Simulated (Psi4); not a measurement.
# C2H2Br (SMILES C=[C]Br): UDSD-PBEP86/def2-SVPD (density fitting for correlation)

Aim: the vertical ionisation energy of C2H2Br at UDSD-PBEP86/def2-SVPD (density fitting for correlation), from 2 runs. 

The results are computed with Psi4 1.11.

2 further runs of the same task are left out: 2 set aside as unsound or not needed.

### Step 1. The molecule

C2H2Br: 5 atoms, total charge 0, spin state doublet. SMILES: `C=[C]Br`. Geometry: relaxed at GFN2-xTB.

Bond lengths: C1–C2 1.297 Å, C2–Br3 1.827 Å, C1–H4 1.088 Å, C1–H5 1.079 Å. Angles: C1–C2–Br3 136.8°, C2–C1–H4 124.6°, C2–C1–H5 120.2°, H4–C1–H5 115.1°.

### Step 2. The energy at UDSD-PBEP86/def2-SVPD (density fitting for correlation)

run.py

```python
import psi4

psi4.set_memory('1600 MB')
psi4.set_num_threads(1)
psi4.set_output_file('output.dat', False)

m = psi4.geometry("""
0 2
C      0.563690    -0.150230    -0.155940
C     -0.681150    -0.358630     0.144500
Br    -2.129390     0.658960     0.596080
H      1.034560     0.829790    -0.195840
H      1.212290    -0.979900    -0.388790
symmetry c1
""")

options = {'basis': 'def2-SVPD', 'reference': 'uks', 'puream': True, 'e_convergence': 1e-09, 'd_convergence': 1e-08, 'scf_type': 'pk', 'dft_radial_points': 99, 'dft_spherical_points': 590, 'num_frozen_docc': 11, 'maxiter': 200}
psi4.set_options(options)

result = psi4.energy('DSD-PBEP86', molecule=m)
print('E =', round(result, 9))
for k, v in sorted(psi4.core.scalar_variables().items()):
    print(f'{k:45s} {v:18.10f}')
```

Started as:

```console
$ python run.py
```

output.dat:

```text
[...]
  Running in c1 symmetry.
[...]
  Nuclear repulsion =  133.368933938146881
[...]
  Multiplicity = 2
[...]
  Nalpha       = 25
  Nbeta        = 24
[...]
    Number of basis functions: 97
[...]
   @UKS iter   1: -2649.55569079109819   -1.78034e+00   1.19956e-02 DIIS/ADIIS
[...]
   @UKS iter  16: -2649.80582555157389   -1.77351e-11   7.65620e-09 DIIS
[...]
   @S^2 Observed:                8.213158736E-01
[...]
    Orbital Energies [Eh]
    ---------------------
    Alpha Occupied:
       1A   -487.499340     2A    -64.241075     3A    -57.766311
       4A    -57.764071     5A    -57.763850     6A    -10.951472
       7A    -10.884403     8A     -9.472847     9A     -7.162808
      10A     -7.152776    11A     -7.151963    12A     -3.033205
      13A     -3.029435    14A     -3.028818    15A     -3.019043
      16A     -3.019037    17A     -1.033698    18A     -0.923822
      19A     -0.692968    20A     -0.588091    21A     -0.566081
      22A     -0.464456    23A     -0.436355    24A     -0.346332
      25A     -0.342351
    Alpha Virtual:
[...]
  @UKS Final Energy: -2649.80582555157389
   => Energetics <=
    Nuclear Repulsion Energy =            133.3689339381468812
    One-Electron Energy =               -3949.7873446389221499
    Two-Electron Energy =                1195.7456917703937052
    DFT Exchange-Correlation Energy =     -29.1331066211925105
    Empirical Dispersion Energy =           0.0000000000000000
    VV10 Nonlocal Energy =                  0.0000000000000000
    Total Energy =                      -2649.8058255515743440
[...]
 Multipole Moments:
 ------------------------------------------------------------------------------------
     Multipole            Electronic (a.u.)      Nuclear  (a.u.)        Total (a.u.)
 ------------------------------------------------------------------------------------
 L = 1.  Multiply by 2.5417464519 to convert [e a0] to [Debye]
 Dipole X            :         -9.1934579            9.6110085            0.4175506
 Dipole Y            :          2.9060017           -2.8372928            0.0687089
 Dipole Z            :          2.5784772           -2.6792674           -0.1007902
 Magnitude           :                                                    0.4350035
[...]
```

The script printed:

```text
E = -2650.057049678
CURRENT ENERGY                                  -2650.0570496777
CURRENT REFERENCE ENERGY                        -2649.8058255516
DD SOLVATION ENERGY                                 0.0000000000
DFT FUNCTIONAL TOTAL ENERGY                     -2649.8058255516
DFT TOTAL ENERGY                                -2650.0570496777
DFT VV10 ENERGY                                     0.0000000000
DFT XC ENERGY                                     -29.1331066212
DOUBLE-HYBRID CORRECTION ENERGY                    -0.2512241261
DSD-PBEP86 DOUBLE-HYBRID CORRECTION ENERGY         -0.2512241261
DSD-PBEP86 TOTAL ENERGY                         -2650.0570496777
GRID ELECTRONS ALPHA                               24.9999999965
GRID ELECTRONS BETA                                24.0000000326
GRID ELECTRONS TOTAL                               49.0000000291
NUCLEAR REPULSION ENERGY                          133.3689339381
ONE-ELECTRON ENERGY                             -3949.7873446389
PCM POLARIZATION ENERGY                             0.0000000000
PE ENERGY                                           0.0000000000
SCF ITERATION ENERGY                            -2649.8058255516
SCF ITERATIONS                                     16.0000000000
SCF TOTAL ENERGY                                -2649.8058255516
TWO-ELECTRON ENERGY                              1195.7456917704
XC GRID RADIAL POINTS                              99.0000000000
XC GRID SPHERICAL POINTS                          590.0000000000
XC GRID TOTAL POINTS                           281392.0000000000
```

Run time: 19 s. Hardware: 1 thread of Intel Xeon 6975P-C (Granite Rapids), shared host; peak memory 0.73 GiB.

### Step 3. The singlet cation, same level

run.py

```python
import numpy as np
from ase.calculators.psi4 import Psi4
from ase import Atoms

mol = Atoms(['C', 'C', 'Br', 'H', 'H'], positions=[
    [0.563690, -0.150230, -0.155940],
    [-0.681150, -0.358630, 0.144500],
    [-2.129390, 0.658960, 0.596080],
    [1.034560, 0.829790, -0.195840],
    [1.212290, -0.979900, -0.388790],
])
calc = Psi4(atoms=mol, method='dsd-pbep86', basis='def2-SVPD', memory='1600MB', num_threads=1, charge=1, multiplicity=1, label='c2h2br')
calc.psi4.set_options({'puream': True, 'e_convergence': 1e-09, 'd_convergence': 1e-08, 'scf_type': 'pk', 'dft_radial_points': 99, 'dft_spherical_points': 590, 'num_frozen_docc': 11})
mol.calc = calc

print(f'energy: {mol.get_potential_energy():.6f} eV')
```

Started as:

```console
$ python run.py
```

c2h2br.dat:

```text
[...]
  Running in c1 symmetry.
[...]
  Nuclear repulsion =  133.368933938146881
[...]
  Multiplicity = 1
[...]
  Nalpha       = 24
  Nbeta        = 24
[...]
    Number of basis functions: 97
[...]
   @RKS iter   1: -2649.18914935320163   -1.41380e+00   1.20984e-02 DIIS/ADIIS
[...]
   @RKS iter  13: -2649.46078203682782   -3.22871e-11   7.07687e-09 DIIS
[...]
    Orbital Energies [Eh]
    ---------------------
    Doubly Occupied:
       1A   -487.778158     2A    -64.518516     3A    -58.044208
       4A    -58.041374     5A    -58.040468     6A    -11.273620
       7A    -11.161453     8A     -9.749032     9A     -7.440575
      10A     -7.428644    11A     -7.424735    12A     -3.311627
      13A     -3.308084    14A     -3.304240    15A     -3.292502
      16A     -3.292271    17A     -1.289821    18A     -1.189084
      19A     -0.930659    20A     -0.834787    21A     -0.805552
      22A     -0.717178    23A     -0.661585    24A     -0.601090
[...]
  @RKS Final Energy: -2649.46078203682782
   => Energetics <=
    Nuclear Repulsion Energy =            133.3689339381468812
    One-Electron Energy =               -3936.4127643753195116
    Two-Electron Energy =                1182.6069123952365771
    DFT Exchange-Correlation Energy =     -29.0238639948917765
    Empirical Dispersion Energy =           0.0000000000000000
    VV10 Nonlocal Energy =                  0.0000000000000000
    Total Energy =                      -2649.4607820368278226
[...]
 Multipole Moments:
 ------------------------------------------------------------------------------------
     Multipole            Electronic (a.u.)      Nuclear  (a.u.)        Total (a.u.)
 ------------------------------------------------------------------------------------
 L = 1.  Multiply by 2.5417464519 to convert [e a0] to [Debye]
 Dipole X            :         -7.8113827            9.6110085            1.7996258
 Dipole Y            :          2.2839262           -2.8372928           -0.5533666
 Dipole Z            :          2.1756786           -2.6792674           -0.5035888
 Magnitude           :                                                    1.9489662
[...]
```

Standard output:

```text
energy: -72102.556504 eV
```

Run time: 13 s. Hardware: 1 thread of Intel Xeon 6975P-C (Granite Rapids), shared host; peak memory 0.77 GiB.

### Step 4. Summary of results

At UDSD-PBEP86/def2-SVPD (density fitting for correlation), 11 core orbitals frozen:

| quantity | value |
| --- | --- |
| doublet C2H2Br: total energy | -2650.05705 Eh |
| doublet C2H2Br: HOMO energy (SCF part's orbitals) (highest over α and β) | -9.32 eV |
| doublet C2H2Br: LUMO energy (SCF part's orbitals) (lowest over α and β) | 0.18 eV |
| doublet C2H2Br: ⟨S²⟩ | 0.821 |
| singlet cation: total energy | -2649.72010 Eh |
| singlet cation: HOMO energy (SCF part's orbitals) | -16.36 eV |
| singlet cation: LUMO energy (SCF part's orbitals) | -9.06 eV |
| singlet cation: HOMO–LUMO gap (SCF part's orbitals) | 7.30 eV |
| vertical ionisation energy (to the singlet cation) | 9.169 eV |

What this shows: Removing an electron at fixed nuclei costs 9.17 eV (211 kcal/mol). Only the singlet of the ionised species was computed; a triplet could lie lower.
